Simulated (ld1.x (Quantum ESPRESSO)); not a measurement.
# Lithium: generating and testing an ultrasoft potential

Aim: build the potential from the settings below, then test how well it stands in for the atom: other configurations, scattering, ghost states and the plane-wave cutoff that it needs.

The numbers are computed with ld1.x (Quantum ESPRESSO) 7.5 (LDA (PW92), scalar-relativistic, spin-unpolarised reference atom).

## (1) The design

Typed settings, in words:

```json
{
  "element": "lithium (Li, Z = 3)",
  "type": "ultrasoft",
  "frozen core": "none",
  "valence charge": "3",
  "reference configuration": "1s2 2s1 2p0",
  "partial waves": "1s (bound): rcut 0.90, rcutus 1.10 bohr; 2s (bound): rcut 0.90, rcutus 1.10 bohr; 2p (bound, empty): rcut 3.90, rcutus 4.35 bohr; 2p channel at 4.7 Ry: rcut 3.90, rcutus 4.35 bohr; 3d channel at 0.4 Ry: rcut 4.10, rcutus 4.65 bohr",
  "local potential": "all-electron potential smoothed inside 3.25 bohr (lloc = -1)",
  "core correction": "not asked for",
  "augmentation charge": "PSQ, inside the norm-conserving radii"
}
```

An earlier all-electron run gives the scale for the radii.

All-electron outer shells of the reference configuration (LDA (PW92), scalar-relativistic, ld1.x):

```tsv
shell	level (eV)	outermost node (bohr)	outermost maximum (bohr)
1s	-51.11	–	0.36
2s	-2.87	0.84	3.12
2p	-1.13	–	3.91
```

## (2) The generation run

The input, Li.in:

```
 &input
   title='Li', zed=3., rel=1, dft='PW', iswitch=3,
   config='[He] 2s1 2p0 3d-2',
   nld=3, rlderiv=5.05, eminld=-6.0, emaxld=5.0, deld=0.02
 /
 &inputp
   pseudotype=3, tm=.true., lloc=-1, rcloc=3.25,
   nlcc=.false.,
   which_augfun='PSQ', rmatch_augfun_nc=.true.,
   file_pseudopw='Li.UPF', file_wfcaegen='ae.wfc', file_wfcncgen='nc.wfc', file_beta='beta', file_chi='chi', file_wfcusgen='us.wfc'
 /
5
1S  1  0   2.00   0.00  0.90  1.10  0.0
2S  2  0   1.00   0.00  0.90  1.10  0.0
2P  2  1   0.00   0.00  3.90  4.35  0.0
2P  2  1   0.00   4.70  3.90  4.35  0.0
3D  3  2  -2.00   0.40  4.10  4.65  0.0
 &test
   configts(1)='1s2 2s1 2p0'
 /
```

The run is started by

```sh
$ ld1.x < Li.in > Li.out
```

Output in Li.out (without the banner and most projector matrices):

```text
     Program LD1 v.7.5

     !!!!!!!!!!!!!!!!!!! WARNING !!!!!!!!!!!!!!!!!!!!!!!
     Message from routine ld1_readin:
     US requires at least two energies per channel 3D
     !!!!!!!!!!!!!!!!!!!!!!!!!!!!!!!!!!!!!!!!!!!!!!!!!!!
     --------------------------- All-electron run ----------------------------

     Li
     scalar relativistic calculation

     atomic number is  3.00
     dft =PW   lsd =0 sic =0 latt =0  beta=0.20 tr2=1.0E-14
     Exchange-correlation= PW
                           (   1   4   0   0   0   0   0)
     mesh =1017 r(mesh) =  99.62247 a.u. xmin = -7.00 dx = 0.01250
     1 Ry =  13.60569312 eV, c = 137.03599908

     n l     nl                  e(Ry)          e(Ha)          e(eV)
     1 0     1S 1( 2.00)        -3.7567        -1.8784       -51.1131
     2 0     2S 1( 1.00)        -0.2112        -0.1056        -2.8737
     2 1     2P 1( 0.00)        -0.0828        -0.0414        -1.1264

     final scf error:  4.5E-15 reached in  14 iterations

     Etot =     -14.670761 Ry,      -7.335380 Ha,    -199.605871 eV

     Ekin =      14.478460 Ry,       7.239230 Ha,     196.989483 eV
     Encl =     -33.827576 Ry,     -16.913788 Ha,    -460.247624 eV
     Eh   =       7.982305 Ry,       3.991153 Ha,     108.604799 eV
     Exc  =      -3.303950 Ry,      -1.651975 Ha,     -44.952529 eV

     normalization and overlap integrals

     s(1S/1S) =  1.000000  <r> =   0.5887  <r2> =    0.4763  r(max) =   0.3638
     s(2S/2S) =  1.000000  <r> =   3.9332  <r2> =   18.4634  r(max) =   3.1233
     s(2P/2P) =  1.000000  <r> =   5.0143  <r2> =   31.0248  r(max) =   3.9114

     ------------------------ End of All-electron run ------------------------

     --------------------- Generating US pseudopotential ---------------------

      Generating local potential from pseudized AE potential:
      Matching radius rcloc =   3.2500

      Local pseudo, rcloc= 3.243 Estimated cut-off energy=     2.18 Ry
      Wfc-us  1S rcutus= 1.107  Estimated cut-off energy=    41.39 Ry
      Wfc-us  2S rcutus= 1.107  Estimated cut-off energy=    88.40 Ry
      Wfc-us  2P rcutus= 4.377  Estimated cut-off energy=     3.95 Ry
      Wfc-us  2P rcutus= 4.377  Estimated cut-off energy=     6.15 Ry
      Wfc-us  3D rcutus= 4.602  Estimated cut-off energy=     5.35 Ry

      Problem with multipole  4  1:  5  2 l3=  3      0.0000216

     Q pseudized with Bessel functions
     Expected ecutrho=     435.8211 due to l1=  0   l2=  2

     ------------------- End of pseudopotential generation -------------------

     [... the all-electron block is printed once more ...]


     Computing logarithmic derivative in   5.05388
     Computing logarithmic derivative in   5.05388
     Computing the partial wave expansion
     R is outside the sphere for l=    0 j= 0.00
     R is outside the sphere for l=    0 j= 0.00
     R is outside the sphere for l=    1 j= 0.00
     R is outside the sphere for l=    1 j= 0.00
     R is outside the sphere for l=    2 j= 0.00

     ---------------------- Testing the pseudopotential ----------------------

     Li
     scalar relativistic calculation

     atomic number is  3.00   valence charge is  3.00
     dft =PW   lsd =0 sic =0 latt =0  beta=0.20 tr2=1.0E-14
     mesh =1017 r(mesh) =  99.62247 xmin = -7.00 dx = 0.01250

     n l     nl             e AE (Ry)        e PS (Ry)    De AE-PS (Ry)
     1 0     1S   1( 2.00)       -3.75674       -3.75673       -0.00001
     2 0     2S   1( 1.00)       -0.21122       -0.21122       -0.00000
     2 1     2P   1( 0.00)       -0.08279       -0.08279       -0.00000

     eps = 5.0E-18  iter =  4

     Etot =     -14.670761 Ry,      -7.335380 Ha,    -199.605871 eV
     Etotps =   -14.420820 Ry,      -7.210410 Ha,    -196.205257 eV

     Ekin =       5.514389 Ry,       2.757194 Ha,      75.027082 eV
     Encl =     -13.952667 Ry,      -6.976333 Ha,    -189.835704 eV
     Ehrt =       7.683275 Ry,       3.841637 Ha,     104.536278 eV
     Ecxc =      -3.153767 Ry,      -1.576884 Ha,     -42.909187 eV
     Epseu=     -10.512050 Ry,      -5.256025 Ha,    -143.023726 eV

     ---------------------- End of pseudopotential test ----------------------
```

Wall time 3.1 s (1 thread of Intel Xeon Platinum 8559C, shared host). (Generation and the later configuration tests together.)

Partial waves on a coarse radial grid (AE all-electron, PS pseudo):

```tsv
r (bohr)	2s AE	2s PS
0.233	-0.1849	-0.2196
0.465	-0.1614	-0.2362
0.698	-0.0680	-0.0984
0.930	0.0417	0.0401
1.162	0.1469	0.1469
1.395	0.2399	0.2399
1.628	0.3178	0.3178
1.860	0.3806	0.3806
2.093	0.4298	0.4298
2.325	0.4662	0.4662
2.558	0.4914	0.4914
2.790	0.5066	0.5066
3.023	0.5133	0.5133
3.255	0.5129	0.5129
3.488	0.5065	0.5065
3.720	0.4954	0.4954
3.953	0.4805	0.4805
4.185	0.4627	0.4627
4.418	0.4427	0.4427
4.650	0.4213	0.4213
4.883	0.3989	0.3989
5.115	0.3761	0.3761
5.348	0.3532	0.3532
5.580	0.3305	0.3305
5.813	0.3082	0.3082
6.045	0.2867	0.2867
```

## (3) Testing the new file in other configurations

The input, Li.test.in:

```
 &input
   title='Li', zed=3., rel=1, dft='PW', iswitch=2,
   config='[He] 2s1 2p0 3d-2'
 /
 &test
   file_pseudo='Li.UPF', nconf=7,
   configts(1)='1s2 2s1 2p0',
   configts(2)='1s2 2s0 2p0',
   configts(3)='1s2 2s0.5 2p0',
   configts(4)='1s2 2s0 2p1',
   configts(5)='1s1 2s1 2p0',
   configts(6)='1s2 2s1 2p0', lsdts(6)=1,
   configts(7)='1s2 2s0.5 2p0', lsdts(7)=1
 /
```

The run is started by

```sh
$ ld1.x < Li.test.in > Li.test.out
```

Li.test.out, the pseudopotential blocks, each with the warnings that came before it:

```text
     ---------------------- Testing the pseudopotential ----------------------

     Li
     scalar relativistic calculation

     atomic number is  3.00   valence charge is  3.00
     dft =PW   lsd =0 sic =0 latt =0  beta=0.20 tr2=1.0E-14
     mesh =1017 r(mesh) =  99.62247 xmin = -7.00 dx = 0.01250

     n l     nl             e AE (Ry)        e PS (Ry)    De AE-PS (Ry)
     1 0     1S   1( 2.00)       -3.75674       -3.75673       -0.00001
     2 0     2S   1( 1.00)       -0.21122       -0.21122       -0.00000
     2 1     2P   1( 0.00)       -0.08279       -0.08279       -0.00000

     eps = 5.0E-18  iter =  4

     Etot =     -14.670761 Ry,      -7.335380 Ha,    -199.605871 eV
     Etotps =   -14.420820 Ry,      -7.210410 Ha,    -196.205257 eV

     Ekin =       5.514389 Ry,       2.757194 Ha,      75.027082 eV
     Encl =     -13.952667 Ry,      -6.976333 Ha,    -189.835704 eV
     Ehrt =       7.683275 Ry,       3.841637 Ha,     104.536278 eV
     Ecxc =      -3.153767 Ry,      -1.576884 Ha,     -42.909187 eV
     Epseu=     -10.512050 Ry,      -5.256025 Ha,    -143.023726 eV

     ---------------------- End of pseudopotential test ----------------------

     Warning: n=1, l=0 expected 0 nodes, found 1
     Warning: n=2, l=1 expected 0 nodes, found 1
     ---------------------- Testing the pseudopotential ----------------------

     Li
     scalar relativistic calculation

     atomic number is  3.00   valence charge is  3.00
     dft =PW   lsd =0 sic =0 latt =0  beta=0.20 tr2=1.0E-14
     mesh =1017 r(mesh) =  99.62247 xmin = -7.00 dx = 0.01250

     n l     nl             e AE (Ry)        e PS (Ry)    De AE-PS (Ry)
     1 0     1S   1( 2.00)       -4.38025       -4.37872       -0.00153
     2 0     2S   1( 0.00)       -0.47987       -0.47969       -0.00018
     2 1     2P   1( 0.00)       -0.33584       -0.33584        0.00000

     eps = 8.6E-16  iter =  5

     Etot =     -14.285865 Ry,      -7.142933 Ha,    -194.369102 eV
     Etotps =   -14.035944 Ry,      -7.017972 Ha,    -190.968741 eV
     dEtot_ae =       0.384895 Ry
     dEtot_ps =       0.384877 Ry,   Delta E=       0.000019 Ry

     Ekin =       4.990867 Ry,       2.495434 Ha,      67.904210 eV
     Encl =     -12.124178 Ry,      -6.062089 Ha,    -164.957840 eV
     Ehrt =       6.192619 Ry,       3.096310 Ha,      84.254877 eV
     Ecxc =      -2.911288 Ry,      -1.455644 Ha,     -39.610095 eV
     Epseu=     -10.183964 Ry,      -5.091982 Ha,    -138.559893 eV

     ---------------------- End of pseudopotential test ----------------------

     ---------------------- Testing the pseudopotential ----------------------

     Li
     scalar relativistic calculation

     atomic number is  3.00   valence charge is  3.00
     dft =PW   lsd =0 sic =0 latt =0  beta=0.20 tr2=1.0E-14
     mesh =1017 r(mesh) =  99.62247 xmin = -7.00 dx = 0.01250

     n l     nl             e AE (Ry)        e PS (Ry)    De AE-PS (Ry)
     1 0     1S   1( 2.00)       -4.04200       -4.04155       -0.00045
     2 0     2S   1( 0.50)       -0.39090       -0.39090       -0.00000
     2 1     2P   1( 0.00)       -0.24708       -0.24845        0.00138

     eps = 5.3E-17  iter =  6

     Etot =     -14.520610 Ry,      -7.260305 Ha,    -197.562960 eV
     Etotps =   -14.270668 Ry,      -7.135334 Ha,    -194.162323 eV
     dEtot_ae =       0.150151 Ry
     dEtot_ps =       0.150153 Ry,   Delta E=      -0.000002 Ry

     Ekin =       5.322689 Ry,       2.661344 Ha,      72.418873 eV
     Encl =     -13.113584 Ry,      -6.556792 Ha,    -178.419403 eV
     Ehrt =       6.940968 Ry,       3.470484 Ha,      94.436682 eV
     Ecxc =      -3.026418 Ry,      -1.513209 Ha,     -41.176510 eV
     Epseu=     -10.394323 Ry,      -5.197161 Ha,    -141.421966 eV

     ---------------------- End of pseudopotential test ----------------------

     ---------------------- Testing the pseudopotential ----------------------

     Li
     scalar relativistic calculation

     atomic number is  3.00   valence charge is  3.00
     dft =PW   lsd =0 sic =0 latt =0  beta=0.20 tr2=1.0E-14
     mesh =1017 r(mesh) =  99.62247 xmin = -7.00 dx = 0.01250

     n l     nl             e AE (Ry)        e PS (Ry)    De AE-PS (Ry)
     1 0     1S   1( 2.00)       -3.86284       -3.85046       -0.01238  !
     2 0     2S   1( 0.00)       -0.24563       -0.24398       -0.00165
     2 1     2P   1( 1.00)       -0.11624       -0.11571       -0.00053

     eps = 6.0E-15  iter = 16

     Etot =     -14.541936 Ry,      -7.270968 Ha,    -197.853116 eV
     Etotps =   -14.292487 Ry,      -7.146243 Ha,    -194.459186 eV
     dEtot_ae =       0.128825 Ry
     dEtot_ps =       0.128334 Ry,   Delta E=       0.000491 Ry

     Ekin =       5.165932 Ry,       2.582966 Ha,      70.286084 eV
     Encl =     -13.689919 Ry,      -6.844960 Ha,    -186.260840 eV
     Ehrt =       7.447983 Ry,       3.723991 Ha,     101.334969 eV
     Ecxc =      -3.104668 Ry,      -1.552334 Ha,     -42.241166 eV
     Epseu=     -10.111814 Ry,      -5.055907 Ha,    -137.578234 eV

     ---------------------- End of pseudopotential test ----------------------

     BEWARE! Errors in PS-KS equations
     Warning: n=2, l=0 expected 1 nodes, found 2
     ---------------------- Testing the pseudopotential ----------------------

     Li
     scalar relativistic calculation

     atomic number is  3.00   valence charge is  3.00
     dft =PW   lsd =0 sic =0 latt =0  beta=0.20 tr2=1.0E-14
     mesh =1017 r(mesh) =  99.62247 xmin = -7.00 dx = 0.01250

     n l     nl             e AE (Ry)        e PS (Ry)    De AE-PS (Ry)
     1 0     1S   1( 1.00)       -6.22221       -6.10716       -0.11505  !
     2 0     2S   1( 1.00)       -0.90387       -0.92783        0.02396  !
     2 1     2P   1( 0.00)       -0.74610       -0.74610        0.00000

     eps = 1.1E-15  iter = 17

     Etot =      -9.717759 Ry,      -4.858880 Ha,    -132.216848 eV
     Etotps =    -7.034988 Ry,      -3.517494 Ha,     -95.715891 eV
     dEtot_ae =       4.953002 Ry
     dEtot_ps =       7.385832 Ry,   Delta E=      -2.432830 Ry

     Ekin =      -7.034988 Ry,      -3.517494 Ha,     -95.715891 eV
     Encl =       0.000000 Ry,       0.000000 Ha,       0.000000 eV
     Ehrt =       0.000000 Ry,       0.000000 Ha,       0.000000 eV
     Ecxc =       0.000000 Ry,       0.000000 Ha,       0.000000 eV

     ---------------------- End of pseudopotential test ----------------------

     ---------------------- Testing the pseudopotential ----------------------

     Li
     scalar relativistic calculation

     atomic number is  3.00   valence charge is  3.00
     dft =PW   lsd =1 sic =0 latt =0  beta=0.20 tr2=1.0E-14
     mesh =1017 r(mesh) =  99.62247 xmin = -7.00 dx = 0.01250

     n l     nl             e AE (Ry)        e PS (Ry)    De AE-PS (Ry)
     1 0     1S   1( 1.00)       -3.74950       -3.74895       -0.00055
     2 0     2S   1( 1.00)       -0.23261       -0.23260       -0.00002
     2 1     2P   1( 0.00)       -0.09837       -0.09811       -0.00025
     1 0     1S   2( 1.00)       -3.73404       -3.73478        0.00074
     2 0     2S   2( 0.00)       -0.14794       -0.14797        0.00003
     2 1     2P   2( 0.00)       -0.03623       -0.03647        0.00025

     eps = 7.7E-17  iter =  6

     Etot =     -14.688111 Ry,      -7.344056 Ha,    -199.841933 eV
     Etotps =   -14.438158 Ry,      -7.219079 Ha,    -196.441150 eV
     dEtot_ae =      -0.017350 Ry
     dEtot_ps =      -0.017338 Ry,   Delta E=      -0.000012 Ry

     Ekin =       5.545246 Ry,       2.772623 Ha,      75.446920 eV
     Encl =     -13.993378 Ry,      -6.996689 Ha,    -190.389611 eV
     Ehrt =       7.719895 Ry,       3.859947 Ha,     105.034519 eV
     Ecxc =      -3.179089 Ry,      -1.589545 Ha,     -43.253711 eV
     Epseu=     -10.530832 Ry,      -5.265416 Ha,    -143.279267 eV

     ---------------------- End of pseudopotential test ----------------------

     ---------------------- Testing the pseudopotential ----------------------

     Li
     scalar relativistic calculation

     atomic number is  3.00   valence charge is  3.00
     dft =PW   lsd =1 sic =0 latt =0  beta=0.20 tr2=1.0E-14
     mesh =1017 r(mesh) =  99.62247 xmin = -7.00 dx = 0.01250

     n l     nl             e AE (Ry)        e PS (Ry)    De AE-PS (Ry)
     1 0     1S   1( 1.00)       -4.04182       -4.04100       -0.00082
     2 0     2S   1( 0.50)       -0.41045       -0.41043       -0.00002
     2 1     2P   1( 0.00)       -0.26344       -0.26447        0.00103
     1 0     1S   2( 1.00)       -4.03206       -4.03207        0.00001
     2 0     2S   2( 0.00)       -0.34553       -0.34555        0.00001
     2 1     2P   2( 0.00)       -0.20800       -0.20969        0.00169

     eps = 5.2E-17  iter =  6

     Etot =     -14.527409 Ry,      -7.263704 Ha,    -197.655468 eV
     Etotps =   -14.277462 Ry,      -7.138731 Ha,    -194.254770 eV
     dEtot_ae =       0.143352 Ry
     dEtot_ps =       0.143358 Ry,   Delta E=      -0.000006 Ry

     Ekin =       5.334897 Ry,       2.667448 Ha,      72.584968 eV
     Encl =     -13.126896 Ry,      -6.563448 Ha,    -178.600512 eV
     Ehrt =       6.952173 Ry,       3.476086 Ha,      94.589131 eV
     Ecxc =      -3.035715 Ry,      -1.517857 Ha,     -41.303002 eV
     Epseu=     -10.401922 Ry,      -5.200961 Ha,    -141.525356 eV

     ---------------------- End of pseudopotential test ----------------------
```

1 test gave no usable energy difference (1s1 2s1 2p0).

The tests as a table, with energies relative to 1s2 2s1 2p0. Spin-polarised rows fill open shells by Hund's rule and count from the unpolarised reference. A star marks tests that logged a warning.

| valence configuration | charge | ΔE all-electron (eV) | error AE − PS (meV) |
| --- | --- | --- | --- |
| 1s2 2s0 2p0 * | +1 | 5.237 | +0.3 |
| 1s2 2s0.5 2p0 | +0.5 | 2.043 | 0.0 |
| 1s2 2s0 2p1 | 0 | 1.753 | +6.7 |
| 1s2 2s1 2p0 (spin-polarised) | 0 | -0.236 | -0.2 |
| 1s2 2s0.5 2p0 (spin-polarised) | +0.5 | 1.950 | -0.1 |

## (4) Scattering by logarithmic derivatives

Taken from the files of the generation run. The phase is arctan(r·u′/u) with u = r·R, unwrapped, with energies in Ry. A pole is an energy at which the radial function vanishes at the test radius. The pseudo phase is shifted by a multiple of π to meet the all-electron one at the reference energy. Levels narrower than the energy grid can be missing from the poles. The last column is the largest difference on the grid between −1 and +1 Ry.

```tsv
channel	radius (bohr)	reference (Ry)	poles AE	poles PS	window around the reference with phases within 0.05 rad (Ry)	largest difference near zero (rad)
s	5.05	-0.21	-0.03, 1.49, 3.92	-0.03, 1.50, 4.01	below 2.4	0.011
p	5.05	-0.08	0.15, 1.42, 3.53	0.14, 2.04, 4.22	below 0.4	0.211
d	5.05	0.40	0.83, 2.61	0.84, 2.71	below 1.4	0.001
```

Phases (rad) along the scan:

```tsv
E (Ry)	p AE	p PS	s AE	s PS
-6.00	1.489	1.489	1.488	1.488
-5.48	1.485	1.485	1.485	1.485
-4.96	1.481	1.481	1.480	1.480
-4.44	1.476	1.475	1.474	1.474
-3.92	1.469	1.469	1.468	1.468
-3.40	1.461	1.461	1.460	1.460
-2.88	1.452	1.451	1.449	1.449
-2.36	1.438	1.437	1.435	1.435
-1.84	1.419	1.418	1.415	1.415
-1.32	1.389	1.386	1.380	1.380
-0.80	1.326	1.321	1.300	1.300
-0.28	1.020	1.009	0.082	0.082
0.24	-1.673	-1.702	-1.812	-1.812
0.76	-3.851	-3.641	-4.106	-4.095
1.28	-4.667	-4.566	-4.656	-4.653
1.80	-4.824	-4.683	-4.785	-4.780
2.32	-5.742	-4.741	-5.030	-4.996
2.84	-7.711	-4.792	-7.517	-7.443
3.36	-7.832	-4.877	-7.778	-7.765
3.88	-7.899	-6.265	-7.850	-7.840
4.40	-8.008	-7.962	-7.906	-7.893
4.92	-9.739	-9.414	-8.004	-7.964
```

## (5) Plane-wave convergence, by spherical Bessel functions

This step uses the generator's waves and projectors in a separate script. Basis: spherical Bessel functions vanishing at 20 bohr, q² up to the cutoff; potential fixed at the reference.

All-electron valence levels (Ry): 1s -3.7567, 2s -0.2112, 2p -0.0828. The lowest levels of each channel (Ry) by cutoff; the last column sums, over occupied levels, occupation times the distance from the level at 400 Ry. A positive value at high cutoff is not a bound level.

```tsv
cutoff (Ry)	s #1	s #2	p #1	d #1	f #1	Σ f·Δε (mRy)
8	-3.2147	-0.1570	-0.0828	0.0442	0.0993	1138.4
12	-3.5026	-0.1677	-0.0828	0.0442	0.0993	551.8
21	-3.7021	-0.1806	-0.0828	0.0442	0.0993	140.0
30	-3.7431	-0.1890	-0.0828	0.0442	0.0993	49.5
40	-3.7554	-0.1995	-0.0828	0.0442	0.0993	14.5
45	-3.7562	-0.2026	-0.0828	0.0442	0.0993	9.7
50	-3.7564	-0.2065	-0.0828	0.0442	0.0993	5.3
70	-3.7566	-0.2109	-0.0828	0.0442	0.0993	0.7
90	-3.7567	-0.2112	-0.0828	0.0442	0.0993	0.1
400	-3.7567	-0.2112	-0.0828	0.0442	0.0993	0.0
```

The sum stays within 10 mRy from 45 Ry and within 1 mRy from 70 Ry. The sum leaves out empty levels, which can need more. Ghost test: no level below the all-electron spectrum of its channel (s, p, d, f tested).

## (6) Outcome

```
                                                quantity                                        value
               cutoffs for 10 and 1 mRy, occupied levels                              45 Ry and 70 Ry
                                            bound ghosts                                   none found
         largest test error (AE − PS), unpolarised tests  +6.7 meV, for 1s2 2s0 2p1 (1 test unsolved)
largest phase difference near zero energy, channels read                                    0.211 rad
         lowest eigenvalue of the overlap (Bessel basis)                                    0.035 (p)
               density cutoff estimated by the generator                                       436 Ry
```

By total energies transferability is good where solved: the largest error is 6.7 meV on 1.8 eV, for 1s2 2s0 2p1. Of the tests 1 gave no usable energy difference, which is a warning in itself. The potential is of middling hardness: the looser tolerance needs 45 Ry. The slowest occupied level is 2s: taken alone it needs 70 Ry to come within 1 mRy, against 45 Ry for 1s. No bound ghost shows below the valence levels. Of the channels read, p scatters worst near zero energy, by up to 0.21 rad.
